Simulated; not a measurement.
# Zr3AlN: a trial structure relaxed, part 3 of 4

The task: take a trial cell of Zr3AlN to zero force and stress.

DFT PBE, scalar-relativistic, plane waves, PAW. The steps go on from the part before.

### 5 Relaxation on the finer mesh

The end of the coarse run is made exact in the group found at a tolerance of 0.06 Å and reduced to its primitive cell.

Input file input.yaml:

```yaml
crystal:
  lattice:
    - [3.9423822249, 0.0, 0.0]
    - [-1.9711911124, 3.4142031582, 0.0]
    - [0.0, 0.0, 8.1979230491]
  atoms:
    - { symbol: Zr, position: [0.0, 0.0, 0.6673421216] }
    - { symbol: Zr, position: [0.0, 0.0, 0.3326578784] }
    - { symbol: Zr, position: [0.6666666667, 0.3333333333, 0.0] }
    - { symbol: Al, position: [0.0, 0.0, 0.0] }
    - { symbol: "N", position: [0.3333333333, 0.6666666667, 0.5] }
basis:
  ecutwfc: 420
kpoints:
  mp_grid: { grid: [12, 12, 6] }
hamiltonian:
  xc: pbe
scf:
  occupations: { method: gaussian, width: 0.1 }
output:
  forces: true
  stress: true
  eigenvalues: true
  write_density: true
  write_potential: true
  elf: true
  volumetric_format: npy
relax:
  adjacent_minimum: "off"
  f_tol: 0.01
  max_steps: 80
  cell: { stress_tol: 0.05 }
```

Command:

```bash
$ dft run input.yaml --threads 1 --pin off --max-ram 2560MiB --backend cpu --events-out ev --progress --plain --runs-dir out
```

The program printed:

```text
Warning: RAYON_NUM_THREADS=1 ignored (pool sized by the plan → 1); use --threads N
Engine: dft, x86_64-unknown-linux-gnu
Pseudopotentials: kind: paw
Pseudopotential: Zr, paw, valence charge 12, recommended cutoff 420 eV (normal), Zr.paw
Pseudopotential: Al, paw, valence charge 3, recommended cutoff 420 eV (normal), Al.paw
Pseudopotential: N, paw, valence charge 5, recommended cutoff 420 eV (normal), N.paw
Functional definition: PBE
  parameter kappa = 0.804
  parameter beta = 0.06672455060314922
  exchange = pbe_x(kappa = kappa, mu = beta*pi^2/3)
  correlation = pbe_c(beta = beta)
Crystal: 5 atoms, lattice volume = 110.345 Å³
Basis set: ecut = 420 eV, 2175 PW (Γ), exchange–correlation on 54×54×120 points (8 copies of the dense FFT grid, shifted against one another)
Bands: 27, of which v1, the nominal top of the filled ones, is band 22 counted from 1 (21 counted from 0)
Symmetry: 12 space group operations
Space group: P-6m2 (ITA 187), of the structure as read, at distance tolerance 4.8e-5 Å
k-points: 76 of 864 (time reversal used)
Non-local potential: Zr, projectors of the file, l = 0: 3, l = 1: 2, l = 2: 2, l = 3: 2
Non-local potential: Al, projectors of the file, l = 0: 2, l = 1: 2, l = 2: 1
Non-local potential: N, projectors of the file, l = 0: 2, l = 1: 2, l = 2: 1
PAW form: soft (Blöchl's): semilocal exchange-correlation on the pseudo side does not see the compensation charge
PAW one-centre angular grid: Zr, 590 points (default); XC on 64 Gauss nodes
PAW one-centre angular grid: Al, 110 points (default); XC on 64 Gauss nodes
PAW one-centre angular grid: N, 110 points (default); XC on 64 Gauss nodes
Initial density: superposition of atomic densities (neutral atoms: chi_scale 0, normalization atom), corrected by the library's trained network
Initial wavefunctions: pseudopotential atomic-orbital guess
Functional: x = pbe(κ = 0.804, μ = 0.2195149727645171), c = pbe(β = 0.06672455060314922)
SCF iter   1: F=—  HF=-13467.791917 eV  |F-HF|=—  |Δ(HF+E_count)|=         —  Δρ=8.89e-3  dr2=1.62e-1  ethr=1.77e-3  ⟨swp⟩=4.5  Hψ=8738  notcnv=0
preconditioner: auto → Kerker (q_TF=auto, 2.341 Å⁻¹)  [metal: Δε(μ)=0.005 eV  Ē_g=4.283 eV  σ=0.100 eV  W_gap=0.03  n_scr=24 (ndim 8)  ℏωp=15.8 eV  f_vac=0.000  D(μ)=8.21/eV (n_scr^D=92)]
SCF iter   2: F=—  HF=-13467.775487 eV  |F-HF|=—  |Δ(HF+E_count)|=   1.64e-2  Δρ=4.75e-3  dr2=3.85e-2  ethr=3.68e-4  ⟨swp⟩=1.0  Hψ=2662  notcnv=0
SCF iter   3: F=—  HF=-13467.770240 eV  |F-HF|=—  |Δ(HF+E_count)|=   5.25e-3  Δρ=1.05e-3  dr2=2.57e-3  ethr=8.75e-5  ⟨swp⟩=2.0  Hψ=2529  notcnv=0
SCF iter   4: F=—  HF=-13467.769995 eV  |F-HF|=—  |Δ(HF+E_count)|=   2.45e-4  Δρ=5.37e-4  dr2=6.32e-4  ethr=5.85e-6  ⟨swp⟩=2.0  Hψ=2496  notcnv=0
SCF iter   5: F=—  HF=-13467.769914 eV  |F-HF|=—  |Δ(HF+E_count)|=   8.13e-5  Δρ=9.73e-5  dr2=1.94e-5  ethr=1.44e-6  ⟨swp⟩=2.0  Hψ=2619  notcnv=0
SCF iter   6: F=—  HF=-13467.769907 eV  |F-HF|=—  |Δ(HF+E_count)|=   6.77e-6  Δρ=3.53e-5  dr2=4.19e-6  ethr=4.40e-8  ⟨swp⟩=2.1  Hψ=3374  notcnv=0  defer=2
SCF iter   7: F=—  HF=-13467.769907 eV  |F-HF|=—  |Δ(HF+E_count)|=   1.53e-7  Δρ=1.06e-5  dr2=2.62e-7  ethr=9.52e-9  ⟨swp⟩=2.0  Hψ=2683  notcnv=0  defer=2
SCF iter   8: F=-13467.769907 eV  HF=-13467.769907 eV  |F-HF|=1.41e-9  |Δ(HF+E_count)|=   4.73e-9  Δρ=2.45e-6  dr2=7.90e-9  ethr=2.27e-10  ⟨swp⟩=8.7  Hψ=12659  notcnv=0
SCF 1 converged in 8 iterations: F = -13467.769907 eV  dr2 = 7.90e-9
relax step   1: F+E_penalty+E_count = -13467.76990726 eV  Δ(F+E_penalty+E_count) = +0.000e0 eV  max|allowed force component| = 7.163e-2 eV/Å  Δτ_max = 0.0000 Å  P = -0.138 GPa  Ω = 110.345 Å³  (8 SCF iters, dr2 threshold 1.00e-7 eV, accepted)
Crystal: 5 atoms, lattice volume = 110.410 Å³
Initial density: handed on by an earlier stage of this run
Initial wavefunctions: those handed on with the density
iter 1 solved again at ethr=2.91e-5 eV; its pass at ethr=3.10e-3 eV (dr2=1.28e-2 eV) is discarded
SCF iter   1: F=—  HF=-13467.771834 eV  |F-HF|=—  |Δ(HF+E_count)|=         —  Δρ=1.68e-3  dr2=1.29e-2  ethr=2.91e-5  ⟨swp⟩=2.2  Hψ=10539  notcnv=0
preconditioner: auto → Kerker (q_TF=auto, 2.340 Å⁻¹)  [metal: Δε(μ)=0.011 eV  Ē_g=4.320 eV  σ=0.100 eV  W_gap=0.06  n_scr=24 (ndim 8)  ℏωp=15.8 eV  f_vac=0.000  D(μ)=7.53/eV (n_scr^D=68)]
SCF iter   2: F=—  HF=-13467.770970 eV  |F-HF|=—  |Δ(HF+E_count)|=   8.64e-4  Δρ=8.39e-4  dr2=3.70e-3  ethr=2.91e-5  ⟨swp⟩=1.0  Hψ=2052  notcnv=0
SCF iter   3: F=—  HF=-13467.770573 eV  |F-HF|=—  |Δ(HF+E_count)|=   3.97e-4  Δρ=1.87e-4  dr2=1.46e-4  ethr=8.41e-6  ⟨swp⟩=1.6  Hψ=2131  notcnv=0
SCF iter   4: F=—  HF=-13467.770535 eV  |F-HF|=—  |Δ(HF+E_count)|=   3.81e-5  Δρ=8.84e-5  dr2=1.42e-5  ethr=3.31e-7  ⟨swp⟩=2.0  Hψ=2678  notcnv=0
SCF iter   5: F=—  HF=-13467.770532 eV  |F-HF|=—  |Δ(HF+E_count)|=   2.78e-6  Δρ=2.63e-5  dr2=9.83e-7  ethr=3.22e-8  ⟨swp⟩=2.0  Hψ=2803  notcnv=0
SCF iter   6: F=-13467.770532 eV  HF=-13467.770532 eV  |F-HF|=4.66e-8  |Δ(HF+E_count)|=   3.13e-8  Δρ=6.36e-6  dr2=1.09e-7  ethr=8.36e-10  ⟨swp⟩=9.4  Hψ=14444  notcnv=0
SCF 2 converged in 6 iterations: F = -13467.770532 eV  dr2 = 1.09e-7
relax step   2: F+E_penalty+E_count = -13467.77053226 eV  Δ(F+E_penalty+E_count) = -6.250e-4 eV  max|allowed force component| = 8.489e-2 eV/Å  Δτ_max = 0.0110 Å  P = -0.202 GPa  Ω = 110.410 Å³  energy of the carried Pulay correction = -4.265e-5 eV  (6 SCF iters, dr2 threshold 3.68e-7 eV, accepted)
Crystal: 5 atoms, lattice volume = 110.228 Å³
iter 1 solved again at ethr=1.50e-5 eV; its pass at ethr=3.10e-3 eV (dr2=6.61e-3 eV) is discarded
SCF iter   1: F=—  HF=-13467.771823 eV  |F-HF|=—  |Δ(HF+E_count)|=         —  Δρ=9.71e-4  dr2=6.65e-3  ethr=1.50e-5  ⟨swp⟩=1.0  Hψ=9155  notcnv=0
preconditioner: auto → Kerker (q_TF=auto, 2.341 Å⁻¹)  [metal: Δε(μ)=0.005 eV  Ē_g=4.317 eV  σ=0.100 eV  W_gap=0.03  n_scr=24 (ndim 8)  ℏωp=15.8 eV  f_vac=0.000  D(μ)=7.80/eV (n_scr^D=92)]
SCF iter   2: F=—  HF=-13467.771457 eV  |F-HF|=—  |Δ(HF+E_count)|=   3.66e-4  Δρ=4.78e-4  dr2=1.93e-3  ethr=1.50e-5  ⟨swp⟩=1.0  Hψ=2052  notcnv=0
SCF iter   3: F=—  HF=-13467.771306 eV  |F-HF|=—  |Δ(HF+E_count)|=   1.51e-4  Δρ=8.07e-5  dr2=2.85e-5  ethr=4.38e-6  ⟨swp⟩=1.8  Hψ=2133  notcnv=0
SCF iter   4: F=—  HF=-13467.771291 eV  |F-HF|=—  |Δ(HF+E_count)|=   1.48e-5  Δρ=3.29e-5  dr2=1.56e-6  ethr=6.49e-8  ⟨swp⟩=2.0  Hψ=2701  notcnv=0
SCF iter   5: F=—  HF=-13467.771291 eV  |F-HF|=—  |Δ(HF+E_count)|=   1.44e-7  Δρ=1.62e-5  dr2=4.97e-7  ethr=3.55e-9  ⟨swp⟩=2.0  Hψ=2727  notcnv=0
SCF iter   6: F=-13467.771291 eV  HF=-13467.771291 eV  |F-HF|=3.27e-9  |Δ(HF+E_count)|=   3.91e-8  Δρ=3.63e-6  dr2=2.37e-8  ethr=1.02e-9  ⟨swp⟩=9.0  Hψ=13257  notcnv=0
SCF 3 converged in 6 iterations: F = -13467.771291 eV  dr2 = 2.37e-8
relax step   3: F+E_penalty+E_count = -13467.77129073 eV  Δ(F+E_penalty+E_count) = -7.585e-4 eV  max|allowed force component| = 7.721e-3 eV/Å  Δτ_max = 0.0051 Å  P = -0.091 GPa  Ω = 110.228 Å³  energy of the carried Pulay correction = +7.653e-5 eV  (6 SCF iters, dr2 threshold 4.50e-7 eV, accepted)
Crystal: 5 atoms, lattice volume = 110.105 Å³
iter 1 solved again at ethr=1.81e-6 eV; its pass at ethr=3.10e-3 eV (dr2=7.96e-4 eV) is discarded
SCF iter   1: F=—  HF=-13467.771489 eV  |F-HF|=—  |Δ(HF+E_count)|=         —  Δρ=2.91e-4  dr2=8.00e-4  ethr=1.81e-6  ⟨swp⟩=1.0  Hψ=9152  notcnv=0
preconditioner: auto → Kerker (q_TF=auto, 2.342 Å⁻¹)  [metal: Δε(μ)=0.007 eV  Ē_g=4.322 eV  σ=0.100 eV  W_gap=0.04  n_scr=24 (ndim 8)  ℏωp=15.8 eV  f_vac=0.000  D(μ)=7.72/eV (n_scr^D=80)]
SCF iter   2: F=—  HF=-13467.771452 eV  |F-HF|=—  |Δ(HF+E_count)|=   3.72e-5  Δρ=1.43e-4  dr2=2.27e-4  ethr=1.81e-6  ⟨swp⟩=1.0  Hψ=2052  notcnv=0
SCF iter   3: F=—  HF=-13467.771437 eV  |F-HF|=—  |Δ(HF+E_count)|=   1.49e-5  Δρ=2.76e-5  dr2=2.59e-6  ethr=5.15e-7  ⟨swp⟩=1.6  Hψ=2101  notcnv=0
SCF iter   4: F=—  HF=-13467.771423 eV  |F-HF|=—  |Δ(HF+E_count)|=   1.41e-5  Δρ=1.05e-5  dr2=2.75e-7  ethr=5.88e-9  ⟨swp⟩=2.0  Hψ=2665  notcnv=0
SCF iter   5: F=—  HF=-13467.771423 eV  |F-HF|=—  |Δ(HF+E_count)|=   1.53e-8  Δρ=5.51e-6  dr2=4.09e-8  ethr=6.24e-10  ⟨swp⟩=2.0  Hψ=2716  notcnv=0
SCF iter   6: F=-13467.771423 eV  HF=-13467.771423 eV  |F-HF|=7.89e-10  |Δ(HF+E_count)|=   2.39e-9  Δρ=1.26e-6  dr2=2.81e-9  ethr=7.66e-11  ⟨swp⟩=7.1  Hψ=11496  notcnv=0
SCF 4 converged in 6 iterations: F = -13467.771423 eV  dr2 = 2.81e-9
relax step   4: F+E_penalty+E_count = -13467.77142295 eV  Δ(F+E_penalty+E_count) = -1.322e-4 eV  max|allowed force component| = 1.442e-3 eV/Å  Δτ_max = 0.0005 Å  P = -0.015 GPa  Ω = 110.105 Å³  energy of the carried Pulay correction = +1.566e-4 eV  (6 SCF iters, dr2 threshold 3.37e-8 eV, accepted)
Initial wavefunctions: pseudopotential atomic-orbital guess (no wavefunctions were taken with the density)
iter 1 solved again at ethr=2.23e-7 eV; its pass at ethr=3.10e-3 eV (dr2=9.83e-5 eV) is discarded
SCF iter   1: F=—  HF=-13467.771301 eV  |F-HF|=—  |Δ(HF+E_count)|=         —  Δρ=1.12e-5  dr2=3.47e-8  ethr=2.23e-7  ⟨swp⟩=3.0  Hψ=14380  notcnv=0
eigensolver tolerance schedule: the retry pair's looser diagonalisation over-reported the residual by 2828.32 of it (diagonalisation noise at 0.26 of the residual, at the tolerance the schedule requests for it); recorded, not acted on — ethr = c·dr2/N_el stays at c = 1.0e-1
preconditioner: auto → Kerker (q_TF=auto, 2.342 Å⁻¹)  [metal: Δε(μ)=0.008 eV  Ē_g=4.322 eV  σ=0.100 eV  W_gap=0.04  n_scr=24 (ndim 8)  ℏωp=15.8 eV  f_vac=0.000  D(μ)=7.69/eV (n_scr^D=80)]
SCF iter   2: F=—  HF=-13467.771290 eV  |F-HF|=—  |Δ(HF+E_count)|=   1.10e-5  Δρ=5.67e-6  dr2=4.77e-9  ethr=7.90e-11  ⟨swp⟩=2.4  Hψ=3672  notcnv=0
SCF iter   3: F=—  HF=-13467.771291 eV  |F-HF|=—  |Δ(HF+E_count)|=   3.92e-8  Δρ=2.41e-6  dr2=1.12e-9  ethr=1.09e-11  ⟨swp⟩=2.0  Hψ=2461  notcnv=0
SCF iter   4: F=—  HF=-13467.771291 eV  |F-HF|=—  |Δ(HF+E_count)|=   8.20e-9  Δρ=2.00e-7  dr2=1.04e-10  ethr=2.54e-12  ⟨swp⟩=2.0  Hψ=2794  notcnv=0
iter 5 did not close the SCF: its close was put off for the readings that it lacked (scf_convergence_deferred on its scf_iter line)
SCF iter   5: F=-13467.771291 eV  HF=-13467.771291 eV  |F-HF|=7.28e-12  |Δ(HF+E_count)|=  1.64e-11  Δρ=1.04e-7  dr2=2.58e-11  ethr=1.00e-12  ⟨swp⟩=1.0  Hψ=2052  notcnv=0
iter 6 did not close the SCF: its close was put off for the readings that it lacked (scf_convergence_deferred on its scf_iter line)
SCF iter   6: F=-13467.771291 eV  HF=-13467.771291 eV  |F-HF|=7.28e-12  |Δ(HF+E_count)|=    0.00e0  Δρ=3.36e-8  dr2=5.28e-12  ethr=1.00e-12  ⟨swp⟩=1.0  Hψ=2052  notcnv=0
iter 7 did not close the SCF: its close was put off for the readings that it lacked (scf_convergence_deferred on its scf_iter line)
SCF iter   7: F=-13467.771291 eV  HF=-13467.771291 eV  |F-HF|=5.46e-12  |Δ(HF+E_count)|=  3.64e-12  Δρ=1.22e-8  dr2=5.24e-13  ethr=1.00e-12  ⟨swp⟩=1.0  Hψ=2052  notcnv=0
iter 8 did not close the SCF: its close was put off for the readings that it lacked (scf_convergence_deferred on its scf_iter line)
SCF iter   8: F=-13467.771291 eV  HF=-13467.771291 eV  |F-HF|=1.82e-12  |Δ(HF+E_count)|=    0.00e0  Δρ=5.37e-9  dr2=9.12e-14  ethr=1.00e-12  ⟨swp⟩=1.0  Hψ=2052  notcnv=0
SCF iter   9: F=-13467.771291 eV  HF=-13467.771291 eV  |F-HF|=3.64e-12  |Δ(HF+E_count)|=    0.00e0  Δρ=1.56e-9  dr2=5.58e-15  ethr=1.00e-12  ⟨swp⟩=2.2  Hψ=6090  notcnv=0
SCF 5 converged in 9 iterations: F = -13467.771291 eV  dr2 = 5.58e-15
relax step   5: F+E_penalty+E_count = -13467.77129051 eV  Δ(F+E_penalty+E_count) = +1.324e-4 eV  max|allowed force component| = 1.427e-3 eV/Å  Δτ_max = 0.0000 Å  P = -0.017 GPa  Ω = 110.105 Å³  stress off target by 2.11e-2 GPa  SCF on the basis re-selected at this cell (its energy is not comparable with the rows above)  (9 SCF iters)
basis re-selected at this cell: Δ(F+E_penalty+E_count) = +1.324e-4 eV, ΔP = -0.002 GPa vs the last step (what re-selecting the basis moved, of the pressure what is left beyond the Pulay correction that the steps carried, after the strain that the cell walked since its last selection, with what the two solves' SCF thresholds leave and, on support functions, any second-order correction that the steps lacked; it is no measure of the basis error at this ecutwfc). This SCF's stress stands 2.11e-2 GPa from its target on what of the cell is left free (relax.cell.stress_tol is 5.00e-2 GPa) and its largest allowed force component is 1.43e-3 eV/Å (relax.f_tol is 1.00e-2 eV/Å): within both
SCF converged after 9 iterations
Free energy (F): -13467.771291 eV
Harris-Foulkes:  -13467.771291 eV  (|F-HF|=3.64e-12)
Internal energy: -13467.732822 eV  (E = F + TS)
E sigma→0 (E₀):  -13467.752056 eV
Entropy (-TS):   -0.038469 eV (-7.694 meV/atom)
Fermi energy:    9.797268 eV
--- Per-component energies (eV) ---
  E_band       = -420.403162
  E_kinetic    = 1140.700022
  E_local      = -2606.686488  (includes V_loc(G=0)·N_el)
  E_nonlocal   = 301.624248
  E_hartree    = 839.702920
  E_xc         = -579.819828
  E_vxc        = -671.224820  (∫ρ·V_xc dr)
  E_paw        = -9457.340447  (= ΣΔE_a)
  E_vpaw       = -264.222118  (= ΣTr[D̂ρ^β])
  E_aug_tail   = 0.000153  (compensation charges beyond the density's cutoff)
  E_ewald      = -3105.913401
  E_smearing   = -0.038469  (= −TS)
  E_closure    = -0.000000  (closes the sum)
  Σ components = -13467.771291   (vs F -13467.771291, Δ=0.00e0)
--- Forces (eV/Å), atoms counted from 1 ---
  atom   1  Zr     0.00000000     0.00000000    -0.00142701
  atom   2  Zr    -0.00000000     0.00000000     0.00142701
  atom   3  Zr     0.00000000    -0.00000000     0.00000000
  atom   4  Al     0.00000000     0.00000000     0.00000000
  atom   5  N      0.00000000     0.00000000     0.00000000
  max |Σ_I F_I| component: 1.30e-16 eV/Å
--- Stress (GPa, compression-positive) ---
       -0.021121       0.000000       0.000000
        0.000000      -0.021121       0.000000
        0.000000       0.000000      -0.007893
  P = ⅓ Tr σ = -0.0167 GPa (-0.167 kbar)
--- Band table (eV; the first three rows and the last of 76) ---
  k-point 0: bands = ["-39.8192", "-39.6907", "-38.6071", "-18.1626", "-17.7602", "-17.7602", "-17.6470", "-17.6470", "-17.2667", "-16.9144", "-16.9144", "-16.5683", "-3.2775", "3.2259", "6.0300", "7.0093", "7.0093", "8.2193", "8.2193", "8.3740", "8.4751", "9.4046", "10.4438", "10.4438", "10.6525", "10.6525", "11.5863"]
  k-point 1: bands = ["-39.8192", "-39.6907", "-38.6071", "-18.1639", "-17.7600", "-17.7600", "-17.6472", "-17.6472", "-17.2623", "-16.9144", "-16.9144", "-16.5715", "-3.2769", "3.2361", "6.0707", "7.0072", "7.0072", "7.9512", "8.2294", "8.2294", "8.6308", "9.6715", "10.4552", "10.4552", "10.6153", "10.6153", "11.5713"]
  k-point 2: bands = ["-39.8191", "-39.6909", "-38.6071", "-18.1666", "-17.7596", "-17.7596", "-17.6476", "-17.6476", "-17.2535", "-16.9143", "-16.9143", "-16.5781", "-3.2757", "3.2566", "6.1836", "7.0026", "7.0026", "7.4361", "8.2508", "8.2508", "8.7986", "9.9081", "10.3382", "10.3382", "10.7700", "10.7700", "11.3977"]
  k-point 75: bands = ["-39.8122", "-39.6846", "-38.5961", "-18.1382", "-17.8352", "-17.8271", "-17.7085", "-17.7023", "-17.2724", "-16.9884", "-16.9874", "-16.5688", "-3.0809", "5.5796", "6.1455", "6.4414", "7.1807", "8.0385", "8.4027", "8.4213", "8.5373", "9.5156", "10.1104", "10.8040", "10.8388", "11.4893", "11.6178"]
--- Relaxed structure (4 steps of the walk, 4 accepted, 1 SCFs on fresh bases) ---
  F+E_penalty+E_count = -13467.77129051 eV   max|allowed force component| = 1.427e-3 eV/Å   (the final SCF, on the basis selected at the relaxed cell)
  cell:  # Å, volume = 110.1050 Å³
    - [3.9329858215059956, -2.879865904747977e-11, 0.0]
    - [-1.966492910728057, 3.406065634162601, 0.0]
    - [0.0, 0.0, 8.219239450528852]
  atoms:
    - { symbol: Zr, position: [-3.7791134458832364e-34, -8.404993739892683e-34, 0.6666812405833998] }
    - { symbol: Zr, position: [-5.45744186803238e-34, -7.934915790250232e-34, 0.3333187594166001] }
    - { symbol: Zr, position: [0.6666666666666667, 0.33333333333333326, 0.0] }
    - { symbol: Al, position: [2.0426251174956415e-33, 1.3218591944517432e-33, 0.0] }
    - { symbol: N, position: [0.33333333333333326, 0.6666666666666666, 0.5] }
```

Run time: 84 s. Hardware: 1 thread of Intel Xeon Platinum 8488C (Sapphire Rapids), shared host; peak memory 0.54 GiB.

The steps of the relaxation:

| step | E - E(step 1) (eV/cell) | largest force component (eV/Å) | pressure (GPa) | volume (Å³) |
| --- | --- | --- | --- | --- |
| 1 | 0.0000 | 0.0716 | -0.14 | 110.34 |
| 2 | -0.0006 | 0.0849 | -0.20 | 110.41 |
| 3 | -0.0014 | 0.0077 | -0.09 | 110.23 |
| 4 | -0.0015 | 0.0014 | -0.01 | 110.11 |
| 5 | -0.0014 | 0.0014 | -0.02 | 110.11 |

Step 1 is the start. Step 5 repeats the geometry before it on a plane-wave basis chosen anew for that cell, so its energy need not be comparable with the rows above.

|  | before | after | change |
| --- | --- | --- | --- |
| a (Å) | 3.942 | 3.933 | -0.2 % |
| b (Å) | 3.942 | 3.933 | -0.2 % |
| c (Å) | 8.198 | 8.219 | +0.3 % |
| volume (Å³/atom) | 22.07 | 22.02 | -0.2 % |
| shortest distance (Å) | 2.276 | 2.271 | -0.2 % |
| space group (0.01 Å) | P-6m2 | P-6m2 | same |

The run keeps the 12 symmetry operations of the start, so it could not have lowered the symmetry.

Density in a lattice plane of the grid's cell (edges 3.93 and 8.22 Å, at 0.000 of the third edge), which holds Zr and Al.

Values in e/Å³, 12 rows by 6 columns:
```
0.22 0.28 0.20 0.16 0.20 0.28
0.30 0.21 0.12 0.09 0.12 0.21
2.51 0.78 0.11 0.08 0.11 0.78
2.67 2.63 0.15 0.08 0.15 2.63
2.51 0.80 0.14 0.13 0.14 0.80
0.35 0.21 0.16 0.20 0.16 0.21
2.51 0.80 0.14 0.13 0.14 0.80
2.67 2.63 0.15 0.08 0.15 2.63
2.51 0.78 0.11 0.08 0.11 0.78
0.30 0.21 0.12 0.09 0.12 0.21
0.22 0.28 0.20 0.16 0.20 0.28
0.08 0.21 0.31 0.34 0.31 0.21
```
Columns run along the first of these edges and rows up along the second, over one cell in 6 and 12 even steps from the bottom left corner. Atoms in the plane (fractional): Zr at (1.00, 0.67), Zr at (1.00, 0.33), Al at (0.00, 0.00).

ELF in the same plane.

Ten even steps from '0' (0.02) to '9' (0.80):
```
005731113750
789841014898
677653235677
432234443223
985113531158
489412321498
179401210497
997112321179
642124542124
332345654323
642124542124
997112321179
179401210497
489412321498
985113531158
432234443223
677653235677
789841014898
005731113750
312632223621
```
Columns run along the first of these edges and rows up along the second, over one cell in 12 and 20 even steps from the bottom left corner. Atoms in the plane (fractional): Zr at (1.00, 0.67), Zr at (1.00, 0.33), Al at (0.00, 0.00).

Both are smooth fields of the valence electrons: close to the nuclei they are not physical.

The highest ELF values outside the cores: 0.83 in the shell around N, 0.7 Å from N; 0.78 between the atoms, 2.2 Å from Zr; 0.78 beside Al, off the lines to its neighbours, 1.2 Å from Al.

### 6 Changed: preconditioner kerker_dos, chi_scale 0.0

Input file input.yaml:

```yaml
crystal:
  lattice:
    - [3.9329858215, 0.0, 0.0]
    - [-1.9664929107, 3.4060656342, 0.0]
    - [0.0, 0.0, 8.2192394505]
  atoms:
    - { symbol: Zr, position: [0.0, 0.0, 0.6666812406] }
    - { symbol: Zr, position: [0.0, 0.0, 0.3333187594] }
    - { symbol: Zr, position: [0.6666666667, 0.3333333333, 0.0] }
    - { symbol: Al, position: [0.0, 0.0, 0.0] }
    - { symbol: "N", position: [0.3333333333, 0.6666666667, 0.5] }
basis:
  ecutwfc: 420
kpoints:
  mp_grid: { grid: [12, 12, 6] }
hamiltonian:
  xc: pbe
scf:
  occupations: { method: gaussian, width: 0.1 }
  mixing: { preconditioner: kerker_dos }
  initial_density: { chi_scale: 0.0 }
output:
  forces: true
  eigenvalues: true
  stress: true
```

Command:

```bash
$ dft run input.yaml --threads 1 --pin off --max-ram 2560MiB --backend cpu --events-out ev --progress --plain --runs-dir out
```

The program printed, cut to the lines that bear on the results:

```text
Warning: RAYON_NUM_THREADS=1 ignored (pool sized by the plan → 1); use --threads N
[...]
Pseudopotentials: kind: paw
Pseudopotential: Zr, paw, valence charge 12, recommended cutoff 420 eV (normal), Zr.paw
Pseudopotential: Al, paw, valence charge 3, recommended cutoff 420 eV (normal), Al.paw
Pseudopotential: N, paw, valence charge 5, recommended cutoff 420 eV (normal), N.paw
Functional definition: PBE
[...]
Crystal: 5 atoms, lattice volume = 110.105 Å³
[...]
  atom   2  Zr     0.00000000    -0.00000000     0.00145420
  atom   3  Zr    -0.00000000    -0.00000000     0.00000000
  atom   4  Al    -0.00000000     0.00000000     0.00000000
  atom   5  N     -0.00000000     0.00000000     0.00000000
[...]
--- Stress (GPa, compression-positive) ---
       -0.021042       0.000000       0.000000
       -0.000000      -0.021042       0.000000
        0.000000       0.000000      -0.008071
  P = ⅓ Tr σ = -0.0167 GPa (-0.167 kbar)
--- Band table (eV; the first three rows and the last of 76) ---
[... band rows left out ...]
[...]
```

It took 19 s on 1 thread of Intel Xeon Platinum 8488C (Sapphire Rapids), shared host; peak memory 0.5 GiB.

```csv
run,ending,energy change,pressure (GPa),gap (eV),force (eV/Å),cycles,time
step 5,converged,0,0.0,0.00,0.00,-,84 s
variant,converged,0.0 meV/atom,0.0,0.00,0.00,13,19 s
```

Same state: the changed mixing and start leaves the energy within 0.5 meV/atom.

[end of part 3 of 4]
